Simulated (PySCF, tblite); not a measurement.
# C₂H₆Se₂: changes of charge, electronic excitations, part 2 of 2

tblite 0.8.0 and PySCF 2.14.0. Atoms count from 0.

## Step 11: Harmonic vibrations (C₂H₆Se₂+ (doublet), C[Se][Se+]C): PBE0-D3(BJ)/def2-SVP

The job: settings as JSON, then the geometry in Å.

```
{"job": {"xc": "PBE0", "basis": "def2-SVP", "d3": "d3bj", "grid": 2, "kind": "hessian"}, "charge": 1, "multiplicity": 2}
C     -1.555171     0.450524     0.415816
Se    -1.061668     0.409628    -1.452669
Se     1.122967    -0.252526    -1.449271
C      1.556955    -0.463797     0.422539
H     -0.991854     1.232747     0.941927
H     -2.625092     0.708094     0.402048
H     -1.417611    -0.537148     0.874769
H      2.630827    -0.704708     0.423911
H      0.988503    -1.298518     0.853883
H      1.387958     0.475245     0.965477
```

Standard output:

```text
coarse grid: 39856 points
cycle   1  E = -4881.3286218296  dE = -1.313e+00  |g| = 2.301e-01  |ddm| = 2.322e+00
cycle   2  E = -4881.3281170973  dE =  5.047e-04  |g| = 2.451e-01  |ddm| = 5.243e-01
cycle   3  E = -4881.3517923717  dE = -2.368e-02  |g| = 3.374e-02  |ddm| = 2.688e-01
cycle   4  E = -4881.3524003811  dE = -6.080e-04  |g| = 1.418e-02  |ddm| = 4.771e-02
cycle   5  E = -4881.3525115601  dE = -1.112e-04  |g| = 1.911e-03  |ddm| = 1.294e-02
cycle   6  E = -4881.3525140848  dE = -2.525e-06  |g| = 5.737e-04  |ddm| = 3.006e-03
final grid: 80800 points
cycle   7  E = -4881.3524637133  dE = -2.497e-07  |g| = 4.174e-04  |ddm| = 1.472e-03
cycle   8  E = -4881.3524637541  dE = -4.084e-08  |g| = 3.644e-04  |ddm| = 8.473e-04
cycle   9  E = -4881.3524638262  dE = -7.205e-08  |g| = 7.219e-05  |ddm| = 4.025e-04
cycle  10  E = -4881.3524638293  dE = -3.114e-09  |g| = 4.296e-05  |ddm| = 1.295e-04
cycle  11  E = -4881.3524638308  dE = -1.483e-09  |g| = 2.431e-05  |ddm| = 9.346e-05
cycle  12  E = -4881.3524638312  dE = -4.129e-10  |g| = 7.333e-06  |ddm| = 4.078e-05
cycle  13  E = -4881.3524638312  dE = -2.092e-11  |g| = 1.834e-06  |ddm| = 1.061e-05
converged SCF energy = -4881.3524638312

mode    cm-1
  1      57.8
  2     134.1
  3     180.6
  4     188.3
  5     212.9
  6     320.9
  7     599.3
  8     599.5
  9     882.8
 10     887.0
 11     910.0
 12     914.3
 13    1284.0
 14    1305.4
 15    1405.1
 16    1407.8
 17    1425.0
 18    1426.3
 19    3070.5
 20    3071.6
 21    3196.3
 22    3197.4
 23    3217.6
 24    3219.0
ZPE 198.062  H(298)-E 218.966  G(298)-E 112.681 kJ/mol  S 356.48 J/(mol K)
```

Wall time 7.3 min (1 thread of Arm Neoverse V2, shared host); peak memory 2 GiB.

Zero-point energy 198.06 kJ/mol (xTB gave 189.92).

## Step 12: Single point (C2H6Se2): wB97X-D3(BJ)/ma-def2-TZVP

Geometry: PBE0-D3(BJ)/def2-SVP, that of another charge or spin state.

The job, as its differences from that of step 11:

```diff
@@ -1,2 +1,2 @@
-{"job": {"xc": "PBE0", "basis": "def2-SVP", "d3": "d3bj", "grid": 2, "kind": "hessian"}, "charge": 1, "multiplicity": 2}
+{"job": {"kind": "sp", "xc": "wB97X", "basis": "ma-def2-TZVP", "d3": "d3bj", "grid": 2}, "charge": 0, "multiplicity": 1}
 C     -1.555171     0.450524     0.415816
```

Standard output:

```text
coarse grid: 39856 points
cycle   1  E = -4882.8413482639  dE = -1.500e+00  |g| = 4.272e-01  |ddm| = 2.414e+00
cycle   2  E = -4882.8629232811  dE = -2.158e-02  |g| = 2.773e-01  |ddm| = 4.201e-01
cycle   3  E = -4882.8714020815  dE = -8.479e-03  |g| = 2.946e-02  |ddm| = 1.592e-01
cycle   4  E = -4882.8717294755  dE = -3.274e-04  |g| = 1.292e-02  |ddm| = 3.727e-02
cycle   5  E = -4882.8717826454  dE = -5.317e-05  |g| = 4.258e-03  |ddm| = 1.514e-02
cycle   6  E = -4882.8717889941  dE = -6.349e-06  |g| = 1.165e-03  |ddm| = 5.709e-03
final grid: 80800 points
cycle   7  E = -4882.8717697010  dE = -3.876e-07  |g| = 9.699e-04  |ddm| = 2.437e-03
cycle   8  E = -4882.8717697638  dE = -6.272e-08  |g| = 9.131e-04  |ddm| = 1.211e-03
cycle   9  E = -4882.8717698922  dE = -1.284e-07  |g| = 5.485e-05  |ddm| = 5.339e-04
cycle  10  E = -4882.8717698952  dE = -2.993e-09  |g| = 2.705e-05  |ddm| = 1.729e-04
converged SCF energy = -4882.8717698952
```

Run time: 13 s. Hardware: 1 thread of Arm Neoverse V2, shared host; peak memory 0.79 GiB.

## Step 13: Single point (C₂H₆Se₂+ (doublet), C[Se][Se+]C): wB97X-D3(BJ)/ma-def2-TZVP

Geometry: PBE0-D3(BJ)/def2-SVP.

The job, as its differences from that of step 12:

```diff
@@ -1,2 +1,2 @@
-{"job": {"kind": "sp", "xc": "wB97X", "basis": "ma-def2-TZVP", "d3": "d3bj", "grid": 2}, "charge": 0, "multiplicity": 1}
+{"job": {"kind": "sp", "xc": "wB97X", "basis": "ma-def2-TZVP", "d3": "d3bj", "grid": 2}, "charge": 1, "multiplicity": 2}
 C     -1.555171     0.450524     0.415816
```

Standard output:

```text
final grid: 80800 points
cycle   1  E = -4882.5875550764  dE = -2.335e-02  |g| = 1.407e-01  |ddm| = 4.032e-01
cycle   2  E = -4882.5911791410  dE = -3.624e-03  |g| = 1.202e-01  |ddm| = 1.877e-01
cycle   3  E = -4882.5945518773  dE = -3.373e-03  |g| = 8.492e-03  |ddm| = 6.734e-02
cycle   4  E = -4882.5946063194  dE = -5.444e-05  |g| = 3.194e-03  |ddm| = 1.087e-02
cycle   5  E = -4882.5946188342  dE = -1.251e-05  |g| = 1.453e-03  |ddm| = 6.378e-03
cycle   6  E = -4882.5946208184  dE = -1.984e-06  |g| = 2.998e-04  |ddm| = 2.068e-03
cycle   7  E = -4882.5946209369  dE = -1.185e-07  |g| = 1.086e-04  |ddm| = 5.132e-04
cycle   8  E = -4882.5946209523  dE = -1.537e-08  |g| = 3.081e-05  |ddm| = 2.156e-04
cycle   9  E = -4882.5946209543  dE = -2.053e-09  |g| = 1.147e-05  |ddm| = 7.487e-05
converged SCF energy = -4882.5946209543
```

Wall time 27 s (1 thread of Arm Neoverse V2, shared host); peak memory 0.79 GiB.

## Step 14: Single point (C2H6Se2): wB97X-D3(BJ)/ma-def2-TZVP in acetonitrile

Geometry: PBE0-D3(BJ)/def2-SVP.

The job: settings as JSON, then the geometry in Å.

```
{"job": {"kind": "sp", "xc": "wB97X", "basis": "ma-def2-TZVP", "d3": "d3bj", "grid": 2, "solvent": "acetonitrile"}, "charge": 0, "multiplicity": 1}
C     -2.002515     0.105875     0.237214
Se    -0.737073     0.906649    -1.012497
Se     0.921914    -0.706202    -1.020924
C      1.987061    -0.124426     0.506032
H     -1.564811     0.036253     1.241109
H     -2.876620     0.773455     0.265670
H     -2.307695    -0.885935    -0.118620
H      2.878198    -0.769331     0.527191
H      1.426056    -0.246636     1.441318
H      2.292334     0.920948     0.374527
```

Standard output:

```text
final grid: 80800 points
cycle   1  E = -4882.8935282395  dE = -6.804e-04  |g| = 1.262e-02  |ddm| = 9.885e-02
cycle   2  E = -4882.8936157606  dE = -8.752e-05  |g| = 7.259e-03  |ddm| = 4.104e-02
cycle   3  E = -4882.8936336974  dE = -1.794e-05  |g| = 3.187e-03  |ddm| = 1.196e-02
cycle   4  E = -4882.8936397390  dE = -6.042e-06  |g| = 7.044e-04  |ddm| = 1.118e-02
cycle   5  E = -4882.8936401366  dE = -3.976e-07  |g| = 1.496e-04  |ddm| = 3.083e-03
cycle   6  E = -4882.8936401525  dE = -1.593e-08  |g| = 5.219e-05  |ddm| = 4.382e-04
cycle   7  E = -4882.8936401543  dE = -1.854e-09  |g| = 1.351e-05  |ddm| = 1.729e-04
converged SCF energy = -4882.8936401543
```

Run time: 12 s. Hardware: 1 thread of Arm Neoverse V2, shared host; peak memory 0.82 GiB.

## Step 15: Single point (C2H6Se2+ (doublet), C[Se][Se+]C): wB97X-D3(BJ)/ma-def2-TZVP in acetonitrile

Geometry: PBE0-D3(BJ)/def2-SVP.

The job: settings as JSON, then the geometry in Å.

```
{"job": {"kind": "sp", "xc": "wB97X", "basis": "ma-def2-TZVP", "d3": "d3bj", "grid": 2, "solvent": "acetonitrile"}, "charge": 1, "multiplicity": 2}
C     -1.555171     0.450524     0.415816
Se    -1.061668     0.409628    -1.452669
Se     1.122967    -0.252526    -1.449271
C      1.556955    -0.463797     0.422539
H     -0.991854     1.232747     0.941927
H     -2.625092     0.708094     0.402048
H     -1.417611    -0.537148     0.874769
H      2.630827    -0.704708     0.423911
H      0.988503    -1.298518     0.853883
H      1.387958     0.475245     0.965477
```

Standard output:

```text
final grid: 80800 points
cycle   1  E = -4882.6817112474  dE = -5.757e-04  |g| = 9.993e-03  |ddm| = 6.321e-02
cycle   2  E = -4882.6817699526  dE = -5.871e-05  |g| = 5.106e-03  |ddm| = 2.091e-02
cycle   3  E = -4882.6817846860  dE = -1.473e-05  |g| = 1.343e-03  |ddm| = 5.157e-03
cycle   4  E = -4882.6817865031  dE = -1.817e-06  |g| = 5.073e-04  |ddm| = 3.503e-03
cycle   5  E = -4882.6817867357  dE = -2.326e-07  |g| = 1.287e-04  |ddm| = 1.293e-03
cycle   6  E = -4882.6817867446  dE = -8.907e-09  |g| = 4.044e-05  |ddm| = 1.824e-04
converged SCF energy = -4882.6817867446
```

Run time: 16 s. Hardware: 1 thread of Arm Neoverse V2, shared host; peak memory 0.79 GiB.

## Step 16: Changes of charge: wB97X-D3(BJ)/ma-def2-TZVP

This step combines the energies above: geometries from PBE0-D3(BJ)/def2-SVP, zero-point and thermal terms from PBE0-D3(BJ)/def2-SVP.

The job: settings as JSON, then the geometry in Å.

```
{"job": {"kind": "rx", "dirs": [1], "geom": {"xc": "PBE0", "basis": "def2-SVP", "d3": "d3bj", "grid": 1}, "hess": 1, "level": {"xc": "wB97X", "basis": "ma-def2-TZVP", "d3": "d3bj", "solvents": ["acetonitrile"]}}, "charge": 0, "multiplicity": 1}
C     -2.002515     0.105875     0.237214
Se    -0.737073     0.906649    -1.012497
Se     0.921914    -0.706202    -1.020924
C      1.987061    -0.124426     0.506032
H     -1.564811     0.036253     1.241109
H     -2.876620     0.773455     0.265670
H     -2.307695    -0.885935    -0.118620
H      2.878198    -0.769331     0.527191
H      1.426056    -0.246636     1.441318
H      2.292334     0.920948     0.374527
```

Output (the driver's rows laid out field by field):

```text
ionisation and electron attachment, wB97X-D3(BJ)/ma-def2-TZVP // PBE0-D3(BJ)/def2-SVP

row 1
  change                  oxidation
  charge                  1
  multiplicity            2
  vertical_ev             8.6978
  vertical_s2             0.761
  formula                 C2H6Se2
  smiles                  C[Se][Se+]C
  kept                    yes
  pieces                  1
  point_group             C2
  adiabatic_electronic_ev 7.9883
  adiabatic_ev            7.9922
  free_energy_ev          7.9836
  s2                      0.757
  bonds_moved             1 2 2.314 2.283; 2 3 1.951 1.933; 0 1 1.95 1.933
  spin_on                 2 Se 0.494; 1 Se 0.493
  charge_moved            2 Se 0.382; 1 Se 0.382
  vertical_back_ev        7.5416
  relaxation_parent_ev    0.4467
  relaxation_ion_ev       0.7095
  reorganisation_ev       1.1562
  solution                solvent acetonitrile, absolute_potential_v 5.7602, solvation_parent_kj -14.32, solvation_ion_kj -228.85
```

Run time: 16 min. Hardware: 1 thread of Arm Neoverse V2, shared host; peak memory 0.79 GiB.

Energy taken up on oxidation, or given off on reduction (eV; adiabatic with zero-point energy):

```tsv
change	product	vertical	adiabatic	free energy	reorganisation	⟨S²⟩
oxidation (multiplicity 2)	C[Se][Se+]C	8.70	7.99	7.98	1.16	0.76
```

On oxidation to multiplicity 2 charge changes most on Se2 (+0.38 e), Se1 (+0.38 e); the spin sits on Se2 (0.49), Se1 (0.49); the bond Se1–Se2 goes from 2.314 to 2.283 Å; the absolute potential is 5.76 V in acetonitrile.

## Step 17: Electronic excitations: TDDFT CAM-B3LYP/def2-SVPD

The job, as its differences from that of step 16:

```diff
@@ -1,2 +1,2 @@
-{"job": {"kind": "rx", "dirs": [1], "geom": {"xc": "PBE0", "basis": "def2-SVP", "d3": "d3bj", "grid": 1}, "hess": 1, "level": {"xc": "wB97X", "basis": "ma-def2-TZVP", "d3": "d3bj", "solvents": ["acetonitrile"]}}, "charge": 0, "multiplicity": 1}
+{"job": {"kind": "uv", "xc": "CAM-B3LYP", "basis": "def2-SVPD", "nstates": 6, "ntriplets": 0}, "charge": 0, "multiplicity": 1}
 C     -2.002515     0.105875     0.237214
```

With the program's defaults for keys left out, this is: TDDFT CAM-B3LYP/def2-SVPD, vertical, gas phase, core orbitals frozen in the response.

Standard output:

```text
coarse grid: 39856 points
cycle   1  E = -4882.4810407123  dE = -1.646e+00  |g| = 2.593e-01  |ddm| = 3.652e+00
cycle   2  E = -4882.4926610594  dE = -1.162e-02  |g| = 1.483e-01  |ddm| = 4.632e-01
cycle   3  E = -4882.4947893422  dE = -2.128e-03  |g| = 2.459e-02  |ddm| = 1.538e-01
cycle   4  E = -4882.4949032885  dE = -1.139e-04  |g| = 9.079e-03  |ddm| = 4.399e-02
cycle   5  E = -4882.4949279476  dE = -2.466e-05  |g| = 2.905e-03  |ddm| = 1.669e-02
cycle   6  E = -4882.4949305782  dE = -2.631e-06  |g| = 5.782e-04  |ddm| = 4.555e-03
final grid: 80800 points
cycle   7  E = -4882.4948353026  dE = -1.088e-07  |g| = 5.019e-04  |ddm| = 2.494e-03
cycle   8  E = -4882.4948353074  dE = -4.784e-09  |g| = 4.898e-04  |ddm| = 1.204e-03
cycle   9  E = -4882.4948353670  dE = -5.955e-08  |g| = 4.438e-05  |ddm| = 5.566e-04
cycle  10  E = -4882.4948353675  dE = -5.521e-10  |g| = 1.379e-05  |ddm| = 7.333e-05
converged SCF energy = -4882.4948353675

Static polarisability (au): isotropic 84.343, principal 72.303 75.552 105.175

Singlet excitations
state   eV       nm        f      main configurations
  1   3.9843    311.2   0.00682   H->L 0.93
  2   4.0736    304.4   0.00231   H-1->L 0.94
  3   5.5060    225.2   0.00291   H->L+2 0.44, H-1->L+1 0.29, H-1->L+3 0.11
  4   5.5302    224.2   0.00141   H->L+1 0.42, H-1->L+2 0.27, H->L+3 0.16
  5   6.0492    205.0   0.00212   H->L+2 0.37, H-1->L+3 0.26, H-1->L+1 0.16
  6   6.1028    203.2   0.00721   H->L+3 0.53, H-1->L+2 0.38
```

Run time: 19 s. Hardware: 1 thread of Arm Neoverse V2, shared host; peak memory 0.77 GiB.

The orbitals next to the gap, with their largest atomic shares:

```tsv
orbital	eV	atoms
HOMO−3	-11.08	Se1 29 %, Se2 29 %, C3 15 %
HOMO−2	-9.86	Se2 40 %, Se1 40 %, C0 7 %
HOMO−1	-7.89	Se2 40 %, Se1 40 %, C0 8 %
HOMO	-7.77	Se1 41 %, Se2 41 %, C3 7 %
LUMO	-0.19	Se1 44 %, Se2 44 %
LUMO+1	0.96	Se2 31 %, Se1 29 %, C3 8 %
LUMO+2	1.01	Se1 36 %, Se2 35 %, C0 7 %
```

With each of the 6 states as a Gaussian band of 0.4 eV half-width at 1/e, the curve within the window shown has maxima at 310 nm (ε 370), 205 nm (ε 400) L/(mol cm). Beyond the last state computed it falls off for lack of states. The curve at chosen wavelengths:

(nm, ε (L/mol/cm)): (194, 207), (201, 370), (208, 392), (215, 318), (222, 249), (228, 199), (235, 132), (242, 71), (249, 32), (256, 16), (263, 20), (270, 44), (277, 92), (283, 151), (290, 231), (297, 305), (304, 353), (311, 366), (318, 343), (325, 295), (332, 236), (338, 184), (345, 131), (352, 89), (359, 57), (366, 36)

Further results of this job:

```tsv
property	computed
dipole moment (D)	1.88
polarisability (Å³)	12.50
HOMO–LUMO gap (eV)	7.58
−ε(HOMO) (eV)	7.77
```

## Step 18: Spectra of the species

The job, as its differences from that of step 17:

```diff
@@ -1,2 +1,2 @@
-{"job": {"kind": "uv", "xc": "CAM-B3LYP", "basis": "def2-SVPD", "nstates": 6, "ntriplets": 0}, "charge": 0, "multiplicity": 1}
+{"job": {"kind": "rx", "dirs": [1], "geom": {"xc": "PBE0", "basis": "def2-SVP", "d3": "d3bj", "grid": 1}, "hess": 1, "level": {"xc": "wB97X", "basis": "ma-def2-TZVP", "d3": "d3bj", "solvents": ["acetonitrile"]}, "spectra": true}, "charge": 0, "multiplicity": 1}
 C     -2.002515     0.105875     0.237214
```

Standard output:

```text
uv C[Se][Se]C +0: TDDFT CAM-B3LYP/def2-SVPD, vertical, gas phase, core orbitals frozen in the response
```

Run time: 19 s. Hardware: 1 thread of Arm Neoverse V2, shared host; peak memory 0.77 GiB.

This step only lists the spectra that were run on the species above.

## Step 19: What came out

This closing draws on all 2 parts.

| quantity | value |
| --- | --- |
| strongest single infrared mode (GFN2-xTB) | 856 cm⁻¹, 61 km/mol |
| zero-point energy (GFN2-xTB) | 45.5 kcal/mol |
| point group | C2 |
| rotational constants (main isotopes) | 5.21, 1.46, 1.41 GHz |
| surface potential, least and greatest | -0.84 V and 1.02 V |
| ionisation energy (wB97X-D3(BJ)/ma-def2-TZVP) | vertical 8.70 eV, adiabatic 7.99 eV |
| lowest singlet (CAM-B3LYP/def2-SVPD) | 3.98 eV (311 nm), f = 0.007 |
| brightest single state of those computed | state 6, 6.10 eV, f = 0.007 |

No mode is imaginary among the 24: a minimum at this level. GFN2-xTB is a fitted tight-binding method: band positions and strengths are rough. Its intensities can rank the bands wrongly. Over 5 steps the energy fell by 0.032 eV; of the close pairs, Se2–C3 changed most, 1.972 to 1.951 Å (PBE0/def2-SVP). Steps that list no spin-orbit terms leave them out, which matters at and beside the heavy atoms. At wB97X-D3(BJ)/ma-def2-TZVP, relaxation with the zero-point term after oxidation moves the energy taken up from 8.70 eV (vertical) to 7.99 eV (adiabatic, with zero-point energy). The first singlet state (HOMO→LUMO 0.93) lies at 3.98 eV and is weak; of the 6 states computed, the strongest absorption comes from state 6 at 6.10 eV (the last computed, so partners may be missing).
